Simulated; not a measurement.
# LaCoPO: the cost of one run

Computed with an electronic-structure code (reference: DFT PBEsol, plane waves, PAW, scalar-relativistic, no spin polarisation, unless a step's input says otherwise).

1 further run of the same task is left out (it didn't finish).

### 1 The system as given

Symmetry: P4/nmm, No. 129, tetragonal system. Conventional cell: a = 4.002 Å, b = 4.002 Å, c = 8.011 Å, α = 90.00°, β = 90.00°, γ = 90.00°. La (site symmetry 4mm) has 4 O at 2.35 Å as nearest neighbours. Around Co (site symmetry -4m2) lie 4 P at 2.24 Å. O (site symmetry -4m2) has 4 La at 2.35 Å as nearest neighbours. P (site symmetry 4mm) has 4 Co at 2.24 Å as nearest neighbours.

As a file:

```cif
data_structure
_symmetry_space_group_name_H-M 'P 1'
_symmetry_Int_Tables_number 1
_cell_length_a 4.0019
_cell_length_b 4.0019
_cell_length_c 8.0114
_cell_angle_alpha 90.000
_cell_angle_beta 90.000
_cell_angle_gamma 90.000
_cell_volume 128.30
loop_
_atom_site_label
_atom_site_type_symbol
_atom_site_fract_x
_atom_site_fract_y
_atom_site_fract_z
_atom_site_occupancy
La1 La 0.25000 0.25000 0.15310 1
La2 La 0.75000 0.75000 0.84690 1
Co1 Co 0.75000 0.25000 0.50000 1
Co2 Co 0.25000 0.75000 0.50000 1
O1 O 0.75000 0.25000 0.00000 1
O2 O 0.25000 0.75000 0.00000 1
P1 P 0.25000 0.25000 0.62600 1
P2 P 0.75000 0.75000 0.37400 1
```

### 2 The reference run

input.yaml reads:

```yaml
crystal:
  lattice:
    - [4.00185, 0.0, 0.0]
    - [0.0, 4.00185, 0.0]
    - [0.0, 0.0, 8.011416]
  atoms:
    - { symbol: La, position: [0.25, 0.25, 0.1531] }
    - { symbol: La, position: [0.75, 0.75, 0.8469] }
    - { symbol: Co, position: [0.75, 0.25, 0.5] }
    - { symbol: Co, position: [0.25, 0.75, 0.5] }
    - { symbol: O, position: [0.75, 0.25, 0.0] }
    - { symbol: O, position: [0.25, 0.75, 0.0] }
    - { symbol: P, position: [0.25, 0.25, 0.626] }
    - { symbol: P, position: [0.75, 0.75, 0.374] }
  symmetry: { tolerance: 0.0003 }
kpoints:
  mp_grid: { grid: [5, 5, 3], shift: [0, 0, 0] }
magnetization:
  spin_polarized: false
scf:
  occupations: { method: gaussian, width: 0.0186 }
hamiltonian:
  pseudopotentials: { kind: paw }
  xc: pbesol
basis:
  ecutwfc: 420
output:
  forces: true
  stress: true
  eigenvalues: true
```

The run is started by

```sh
dft run input.yaml --threads 1 --pin off --max-ram 2560MiB --backend cpu --events-out ev --progress --plain --runs-dir out
```

What time and memory should one allow on 1 thread of an x86-64 CPU, shared host?

About 5.6 s, with a peak of 0.51 GiB.
